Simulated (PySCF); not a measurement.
# C4H13GeP: a tour of settings, part 2 of 2

PySCF 2.14.0. Atoms count from 0. The steps go on from the part before.

## (5) NMR shieldings: HF/pcSseg-1

Job settings and geometry (Å):

```
{"job": {"kind": "nmr", "xc": "HF", "basis": "pcSseg-1", "pop": false, "grid": 0, "scf": {"diis": false, "max_cycle": 76}}, "charge": 0, "multiplicity": 1}
C     -1.048719     0.972244    -0.944349
C     -0.561679    -0.069723     0.054380
C     -0.418340    -1.419264    -0.638342
C     -1.545205    -0.184106     1.211732
Ge     1.244525     0.514553     0.743501
P      2.758507     0.741523    -0.984860
H     -0.336987     1.076369    -1.764138
H     -1.157198     1.942549    -0.460694
H     -2.014287     0.687833    -1.362499
H     -0.035370    -2.168250     0.054939
H      0.269650    -1.344501    -1.481167
H     -1.380927    -1.764263    -1.015892
H     -2.525236    -0.495569     0.849206
H     -1.654666     0.774350     1.717138
H     -1.199348    -0.917156     1.939186
H      1.710069    -0.421840     1.851584
H      1.107981     1.852647     1.447085
H      3.838411     0.861003    -0.121854
H      2.939017    -0.629149    -1.102420
```

Method: GIAO HF/pcSseg-1 NMR shielding, non-relativistic, gas phase.

Standard output:

```text
final grid: 16480 points
cycle   1  E = -2574.7700306180  dE =  2.472e-02  |g| = 5.711e-01  |ddm| = 3.667e+00
cycle   2  E = -2574.8367773266  dE = -6.675e-02  |g| = 2.834e-01  |ddm| = 5.689e-01
cycle   3  E = -2574.8442614395  dE = -7.484e-03  |g| = 1.835e-01  |ddm| = 2.924e-01
cycle   4  E = -2574.8460059290  dE = -1.744e-03  |g| = 1.235e-01  |ddm| = 1.580e-01
cycle   5  E = -2574.8466251557  dE = -6.192e-04  |g| = 8.357e-02  |ddm| = 1.038e-01
cycle   6  E = -2574.8468887960  dE = -2.636e-04  |g| = 5.643e-02  |ddm| = 6.771e-02
cycle   7  E = -2574.8470042270  dE = -1.154e-04  |g| = 3.818e-02  |ddm| = 4.543e-02
cycle   8  E = -2574.8470562610  dE = -5.203e-05  |g| = 2.580e-02  |ddm| = 3.035e-02
cycle   9  E = -2574.8470796714  dE = -2.341e-05  |g| = 1.747e-02  |ddm| = 2.045e-02
cycle  10  E = -2574.8470903181  dE = -1.065e-05  |g| = 1.182e-02  |ddm| = 1.375e-02
cycle  11  E = -2574.8470951547  dE = -4.837e-06  |g| = 8.008e-03  |ddm| = 9.288e-03
cycle  12  E = -2574.8470973643  dE = -2.210e-06  |g| = 5.425e-03  |ddm| = 6.266e-03
cycle  13  E = -2574.8470983739  dE = -1.010e-06  |g| = 3.678e-03  |ddm| = 4.239e-03
cycle  14  E = -2574.8470988367  dE = -4.628e-07  |g| = 2.495e-03  |ddm| = 2.867e-03
cycle  15  E = -2574.8470990491  dE = -2.123e-07  |g| = 1.692e-03  |ddm| = 1.942e-03
cycle  16  E = -2574.8470991467  dE = -9.760e-08  |g| = 1.149e-03  |ddm| = 1.315e-03
cycle  17  E = -2574.8470991916  dE = -4.490e-08  |g| = 7.798e-04  |ddm| = 8.918e-04
cycle  18  E = -2574.8470992123  dE = -2.068e-08  |g| = 5.295e-04  |ddm| = 6.049e-04
cycle  19  E = -2574.8470992218  dE = -9.539e-09  |g| = 3.596e-04  |ddm| = 4.105e-04
cycle  20  E = -2574.8470992262  dE = -4.395e-09  |g| = 2.443e-04  |ddm| = 2.787e-04
cycle  21  E = -2574.8470992282  dE = -2.038e-09  |g| = 1.660e-04  |ddm| = 1.892e-04
cycle  22  E = -2574.8470992292  dE = -9.327e-10  |g| = 1.128e-04  |ddm| = 1.286e-04
cycle  23  E = -2574.8470992296  dE = -4.325e-10  |g| = 7.669e-05  |ddm| = 8.735e-05
cycle  24  E = -2574.8470992298  dE = -2.042e-10  |g| = 5.214e-05  |ddm| = 5.937e-05
cycle  25  E = -2574.8470992299  dE = -9.140e-11  |g| = 3.545e-05  |ddm| = 4.036e-05
cycle  26  E = -2574.8470992299  dE = -4.366e-11  |g| = 2.410e-05  |ddm| = 2.744e-05
converged SCF energy = -2574.8470992299

GIAO shielding tensors (ppm)
atom      isotropic    diamagn.    paramagn.     s11        s22        s33       span
  0 C      165.682     246.314     -80.632    152.202    154.392    190.453     38.250
  1 C      174.564     243.380     -68.816    171.446    172.643    179.603      8.157
  2 C      165.536     246.609     -81.073    152.193    154.482    189.933     37.739
  3 C      164.746     245.674     -80.928    149.833    152.684    191.720     41.887
  4 Ge    1597.350    2758.192   -1160.842   1502.891   1553.641   1735.516    232.625
  5 P      660.833     964.583    -303.750    599.222    621.799    761.478    162.256
  6 H       30.818      31.339      -0.521     24.849     30.870     36.735     11.886
  7 H       31.005      31.728      -0.723     26.417     28.641     37.958     11.541
  8 H       31.242      31.455      -0.213     26.966     28.127     38.632     11.666
  9 H       31.035      32.110      -1.075     26.449     28.760     37.896     11.447
 10 H       31.238      32.233      -0.995     25.532     31.218     36.964     11.433
 11 H       31.243      31.706      -0.463     26.956     28.167     38.606     11.650
 12 H       31.159      31.193      -0.034     26.825     28.106     38.546     11.721
 13 H       30.940      31.481      -0.542     25.961     28.867     37.991     12.030
 14 H       30.947      31.500      -0.553     25.984     28.880     37.977     11.993
 15 H       28.131      32.115      -3.984     21.178     23.673     39.542     18.365
 16 H       28.525      32.089      -3.564     21.889     23.879     39.807     17.918
 17 H       31.282      29.927       1.355     25.037     27.390     41.419     16.382
 18 H       31.251      30.080       1.171     24.809     29.340     39.603     14.794
```

It took 37 s on 1 thread of Arm Neoverse N1, shared host; peak memory 0.98 GiB.

Despite no DIIS, the SCF converged in 26 cycles.

The references, computed at this level on geometries of the same kind, shield at (ppm): ¹H TMS 32.15, ¹³C TMS 193.4, ³¹P PH3 619.7. Their shielding less the atom's gives the shift. The references are single molecules in the gas phase, so shifts against H2O, NH3, PH3, H3PO4 or CFCl3 are not on the usual liquid scales and can be off by tens of ppm. Atoms listed in one row are averaged.

| atoms | environment | σ (ppm) | δ (ppm) |
| --- | --- | --- | --- |
| C0, C2, C3 | methyl carbon | 165.3 | 28.1 |
| C1 | fully substituted sp3 carbon bonded to Ge | 174.6 | 18.8 |
| H15, H16 | hydrogen on a germanium bonded to C, P | 28.33 | 3.82 |
| H6, H7, H8, H9, H10 and 4 more | hydrogen on a methyl carbon | 31.07 | 1.08 |
| H17, H18 | hydrogen on a phosphorus bonded to Ge | 31.27 | 0.88 |
| Ge4 | germanium bonded to C, P, 2 H | 1597 | – |
| P5 | phosphorus bonded to Ge, 2 H | 660.8 | -41.2 |

## (6) Indirect couplings: B3LYP/pcseg-1

Settings changed since step 5:

```diff
@@ -1,2 +1,2 @@
-{"job": {"kind": "nmr", "xc": "HF", "basis": "pcSseg-1", "pop": false, "grid": 0, "scf": {"diis": false, "max_cycle": 76}}, "charge": 0, "multiplicity": 1}
+{"job": {"kind": "j", "xc": "B3LYP", "basis": "pcseg-1", "scf": {"aux": "cc-pvdz-ri", "max_cycle": 93}}, "charge": 0, "multiplicity": 1}
 C     -1.048719     0.972244    -0.944349
```

With the program's defaults for keys left out, this is: B3LYP/pcseg-1 indirect spin-spin coupling, non-relativistic, gas phase.

Standard output:

```text
final grid: 139632 points
cycle   1  E = -2581.8800035756  dE = -3.831e-01  |g| = 4.541e-01  |ddm| = 4.077e+00
cycle   2  E = -2581.8437964595  dE =  3.621e-02  |g| = 5.810e-01  |ddm| = 1.129e+00
cycle   3  E = -2581.9358194831  dE = -9.202e-02  |g| = 7.259e-02  |ddm| = 6.825e-01
cycle   4  E = -2581.9370277864  dE = -1.208e-03  |g| = 2.782e-02  |ddm| = 1.089e-01
cycle   5  E = -2581.9372177311  dE = -1.899e-04  |g| = 4.896e-03  |ddm| = 3.163e-02
cycle   6  E = -2581.9372243614  dE = -6.630e-06  |g| = 7.353e-04  |ddm| = 8.513e-03
cycle   7  E = -2581.9372245119  dE = -1.506e-07  |g| = 2.040e-04  |ddm| = 1.454e-03
cycle   8  E = -2581.9372245244  dE = -1.248e-08  |g| = 4.284e-05  |ddm| = 3.685e-04
cycle   9  E = -2581.9372245250  dE = -5.666e-10  |g| = 1.132e-05  |ddm| = 7.626e-05
converged SCF energy = -2581.9372245250

Indirect spin-spin couplings (Hz)
  i      j    bonds     total        FC       PSO       DSO        SD
  0 C    1 C    1     44.486    44.744    -0.577     0.319         -
  0 C    2 C    2     -0.582    -0.435    -0.193     0.045         -
  0 C    3 C    2     -0.554    -0.405    -0.190     0.042         -
  0 C    5 P    3      4.031     4.054    -0.021     0.008    -0.010
  0 C    6 H    1    136.246   134.499     0.809     0.938         -
  0 C    7 H    1    135.966   134.229     0.823     0.914         -
  0 C    8 H    1    137.127   135.476     0.791     0.861         -
  0 C    9 H    3      9.275     9.371     0.281    -0.377         -
  0 C   10 H    3      2.023     1.877    -0.028     0.173         -
  0 C   11 H    3      2.877     2.782    -0.006     0.100         -
  0 C   12 H    3      2.999     2.905    -0.010     0.104         -
  0 C   13 H    3      1.886     1.766    -0.020     0.140         -
  0 C   14 H    3      9.167     9.271     0.278    -0.382         -
  0 C   15 H    3      3.130     3.743     0.132    -0.744         -
  0 C   16 H    3      0.256     0.270     0.002    -0.016         -
  1 C    2 C    1     44.631    44.873    -0.560     0.318         -
  1 C    3 C    1     44.836    45.147    -0.625     0.314         -
  1 C    5 P    2      7.257     7.072     0.186    -0.058     0.056
  1 C    6 H    2     -1.787    -2.089     0.060     0.242         -
  1 C    7 H    2     -1.790    -2.072     0.061     0.221         -
  1 C    8 H    2     -2.022    -2.378     0.210     0.146         -
  1 C    9 H    2     -1.804    -2.083     0.060     0.220         -
  1 C   10 H    2     -1.702    -2.000     0.060     0.239         -
  1 C   11 H    2     -2.009    -2.369     0.213     0.147         -
  1 C   12 H    2     -2.136    -2.491     0.208     0.147         -
  1 C   13 H    2     -1.910    -2.178     0.059     0.209         -
  1 C   14 H    2     -1.966    -2.238     0.064     0.207         -
  1 C   15 H    2      6.227     6.673    -0.038    -0.408         -
  1 C   16 H    2      3.729     4.158    -0.037    -0.392         -
  1 C   17 H    3      3.605     4.073     0.049    -0.517         -
  1 C   18 H    3     -0.351    -0.303    -0.035    -0.013         -
  2 C    3 C    2     -0.462    -0.316    -0.188     0.042         -
  2 C    5 P    3     -0.713    -0.679     0.002     0.000    -0.036
  2 C    6 H    3      1.835     1.696    -0.020     0.158         -
  2 C    7 H    3      9.389     9.485     0.282    -0.378         -
  2 C    8 H    3      3.185     3.085    -0.012     0.112         -
  2 C    9 H    1    135.684   133.948     0.827     0.909         -
  2 C   10 H    1    135.150   133.378     0.837     0.935         -
  2 C   11 H    1    137.718   136.089     0.773     0.856         -
  2 C   12 H    3      3.134     3.037    -0.011     0.107         -
  2 C   13 H    3      9.276     9.378     0.281    -0.382         -
  2 C   14 H    3      1.834     1.713    -0.016     0.137         -
  2 C   15 H    3     -0.205    -0.144     0.011    -0.072         -
  2 C   16 H    3      3.406     4.012     0.132    -0.738         -
  2 C   17 H    4     -0.302    -0.072     0.072    -0.302         -
  2 C   18 H    4      0.409     0.247    -0.093     0.255         -
  3 C    5 P    3      0.354     0.460    -0.065    -0.150     0.108
  3 C    6 H    3      9.205     9.301     0.277    -0.374         -
  3 C    7 H    3      1.960     1.839    -0.019     0.140         -
  3 C    8 H    3      2.809     2.721    -0.004     0.092         -
  3 C    9 H    3      1.728     1.613    -0.013     0.129         -
  3 C   10 H    3      9.148     9.246     0.276    -0.374         -
  3 C   11 H    3      3.095     2.999    -0.010     0.106         -
  3 C   12 H    1    137.942   136.315     0.786     0.841         -
  3 C   13 H    1    135.743   134.034     0.825     0.884         -
  3 C   14 H    1    135.697   133.987     0.828     0.883         -
  3 C   15 H    3      0.144     0.138    -0.006     0.012         -
  3 C   16 H    3      0.210     0.225    -0.001    -0.013         -
  3 C   17 H    4     -0.625    -0.340     0.096    -0.380         -
  3 C   18 H    4     -0.365    -0.199     0.086    -0.253         -
  5 P    6 H    4      1.287     0.841     0.072     0.531    -0.157
  5 P    7 H    4     -0.224    -0.152     0.097    -0.134    -0.036
  5 P    8 H    4      0.260     0.342     0.308    -0.327    -0.063
  5 P    9 H    4     -0.298    -0.064     0.036    -0.165    -0.105
  5 P   10 H    4      0.898     0.491     0.153     0.466    -0.212
  5 P   11 H    4     -0.619    -0.479     0.280    -0.345    -0.076
  5 P   12 H    4      4.730     5.092     0.135    -0.499     0.002
  5 P   13 H    4      0.201     0.691    -0.008    -0.562     0.080
  5 P   15 H    2    -11.943   -10.184    -0.624    -0.875    -0.260
  5 P   16 H    2     26.550    27.320    -0.121    -0.679     0.030
  5 P   17 H    1    179.448   173.882     3.832     0.745     0.989
  5 P   18 H    1    175.889   170.363     3.648     0.785     1.091
  6 H    7 H    2    -10.474   -10.644     1.869    -1.698         -
  6 H    8 H    2    -10.646   -10.615     1.875    -1.906         -
  6 H    9 H    4     -0.195     0.088     1.005    -1.288         -
  6 H   10 H    4      0.819    -0.185    -1.032     2.035         -
  6 H   12 H    4     -0.468    -0.176     1.053    -1.344         -
  6 H   13 H    4     -0.181     0.111     1.014    -1.306         -
  6 H   14 H    4      2.331     2.853     1.254    -1.776         -
  6 H   15 H    4     -1.858     0.661     0.506    -3.025         -
  6 H   16 H    4     -0.591    -0.072     0.151    -0.670         -
  6 H   17 H    5     -1.015     0.046     0.171    -1.231         -
  7 H    8 H    2    -10.560   -10.480     1.900    -1.980         -
  7 H    9 H    4      2.321     2.855     1.261    -1.795         -
  7 H   11 H    4     -0.515    -0.208     1.053    -1.360         -
  7 H   13 H    4      0.702    -0.182    -0.971     1.855         -
  7 H   14 H    4     -0.215     0.100     1.029    -1.344         -
  7 H   15 H    4     -1.530     0.754     0.461    -2.745         -
  7 H   16 H    4      1.186     0.070    -0.649     1.766         -
  7 H   17 H    5     -0.877     0.049     0.287    -1.213         -
  7 H   18 H    5     -0.763     0.012     0.440    -1.214         -
  8 H    9 H    4     -0.488    -0.175     1.066    -1.379         -
  8 H   11 H    4      0.437    -0.185    -0.900     1.521         -
  8 H   12 H    4      0.393    -0.216    -0.892     1.501         -
  8 H   14 H    4     -0.509    -0.184     1.064    -1.388         -
  8 H   15 H    4      3.770     5.184     0.786    -2.201         -
  8 H   16 H    4     -0.882    -0.349     0.729    -1.262         -
  8 H   17 H    5     -1.022    -0.131     0.586    -1.477         -
  8 H   18 H    5     -0.185     0.163     0.471    -0.818         -
  9 H   10 H    2    -10.180   -10.325     1.878    -1.734         -
  9 H   11 H    2    -10.641   -10.557     1.893    -1.977         -
  9 H   13 H    4     -0.258     0.063     1.032    -1.353         -
  9 H   14 H    4      0.685    -0.172    -0.932     1.788         -
  9 H   15 H    4      0.972     0.050    -0.587     1.509         -
  9 H   16 H    4     -1.709     0.653     0.483    -2.845         -
  9 H   17 H    5     -0.598     0.075     0.192    -0.866         -
  9 H   18 H    5      0.678     0.017    -0.346     1.007         -
 10 H   11 H    2    -10.721   -10.682     1.859    -1.897         -
 10 H   12 H    4     -0.451    -0.164     1.033    -1.321         -
 10 H   13 H    4      2.330     2.848     1.255    -1.773         -
 10 H   14 H    4     -0.205     0.098     1.028    -1.331         -
 10 H   15 H    4     -0.790    -0.041     0.226    -0.975         -
 10 H   16 H    4     -1.895     0.498     0.496    -2.889         -
 10 H   17 H    5     -0.758     0.059     0.133    -0.949         -
 10 H   18 H    5      1.457     0.085    -1.096     2.468         -
 11 H   12 H    4      0.434    -0.200    -0.941     1.575         -
 11 H   13 H    4     -0.455    -0.135     1.059    -1.379         -
 11 H   15 H    4     -0.951    -0.363     0.712    -1.300         -
 11 H   16 H    4      3.119     4.514     0.785    -2.180         -
 11 H   17 H    5     -0.881    -0.067     0.578    -1.391         -
 12 H   13 H    2    -10.699   -10.572     1.915    -2.042         -
 12 H   14 H    2    -10.696   -10.568     1.916    -2.044         -
 12 H   15 H    4     -0.665    -0.168     0.722    -1.219         -
 12 H   16 H    4     -0.779    -0.264     0.720    -1.234         -
 12 H   17 H    5     -0.370     0.465     0.520    -1.355         -
 12 H   18 H    5     -0.644    -0.207     0.483    -0.921         -
 13 H   14 H    2    -10.459   -10.503     1.927    -1.883         -
 13 H   15 H    4     -0.321     0.009     0.108    -0.438         -
 13 H   16 H    4      1.130     0.034    -0.642     1.737         -
 13 H   17 H    5     -0.938     0.060     0.287    -1.284         -
 13 H   18 H    5     -0.917    -0.021     0.435    -1.331         -
 14 H   15 H    4      1.168     0.024    -0.661     1.805         -
 14 H   16 H    4     -0.514    -0.035     0.163    -0.642         -
 14 H   17 H    5     -0.853     0.068     0.251    -1.172         -
 14 H   18 H    5     -0.480    -0.013     0.181    -0.648         -
 15 H   16 H    2      4.821     7.534     0.361    -3.073         -
 15 H   17 H    3      2.368     2.246    -0.094     0.216         -
 15 H   18 H    3      3.650     3.633    -0.098     0.115         -
 16 H   17 H    3     -0.308     0.083     0.040    -0.431         -
 16 H   18 H    3      6.462     9.512     0.511    -3.561         -
 17 H   18 H    2     -9.960   -10.417     0.710    -0.253         -
```

Run time: 60 s. Hardware: 1 thread of Arm Neoverse N1, shared host; peak memory 0.86 GiB.

It converged, yet the result is unsound: the fitting basis cc-pvdz-ri is not made for Coulomb and exchange fitting here. Its HOMO lies at -7.19 eV, against -7.24 eV in step 4 (PBE0/3-21G), a different level, so the two don't compare directly.

## (7) What came out

The summary covers parts 1 to 2.

| quantity | value |
| --- | --- |
| lowest singlet (PBE0/3-21G) | 7.10 eV (175 nm), f = 0.043 |
| lowest triplet | 5.85 eV |
| largest coupling of the table (PBE0/3-21G) | ¹J(P,H) P5–H17, 101.0 Hz |
| ¹³C shifts against TMS (HF/pcSseg-1, means over atoms taken as alike) | 28.1, 18.8 ppm |
| ¹H shifts against TMS (HF/pcSseg-1, means over atoms taken as alike) | 3.82, 1.08, 0.88 ppm |
| ³¹P shifts against PH3 (HF/pcSseg-1) | -41.2 ppm |
| shieldings of Ge (HF/pcSseg-1) | Ge4 1597.3 ppm |
| property runs in this session | 5, of which 1 failed and 1 gave unsound results |

What this shows: Single values in the summary come from the first run of each kind that ended normally (HF/pcSseg-1; PBE0/3-21G; PBE0/3-21G), which need not be the best level. The first singlet state (HOMO→LUMO+1 0.41, HOMO−1→LUMO 0.30) lies at 7.10 eV and is weak. The lowest triplet lies 1.25 eV below the lowest singlet (triplets in Tamm-Dancoff, singlets in full TDDFT). The basis of PBE0/3-21G has no diffuse functions, so Rydberg states are missing and the high states are unreliable. Of the pairs tabulated at PBE0/3-21G, P5–H17 (mean over like pairs) couples most strongly (101.0 Hz; Fermi contact 94.8 Hz). At HF/pcSseg-1: The widest tensor belongs to Ge4: span 233 ppm, with a paramagnetic part of -1161 ppm. Spin-orbit coupling is left out, which matters for shieldings and couplings at and beside the heavy atoms. Couplings from bases without tight functions are rough.
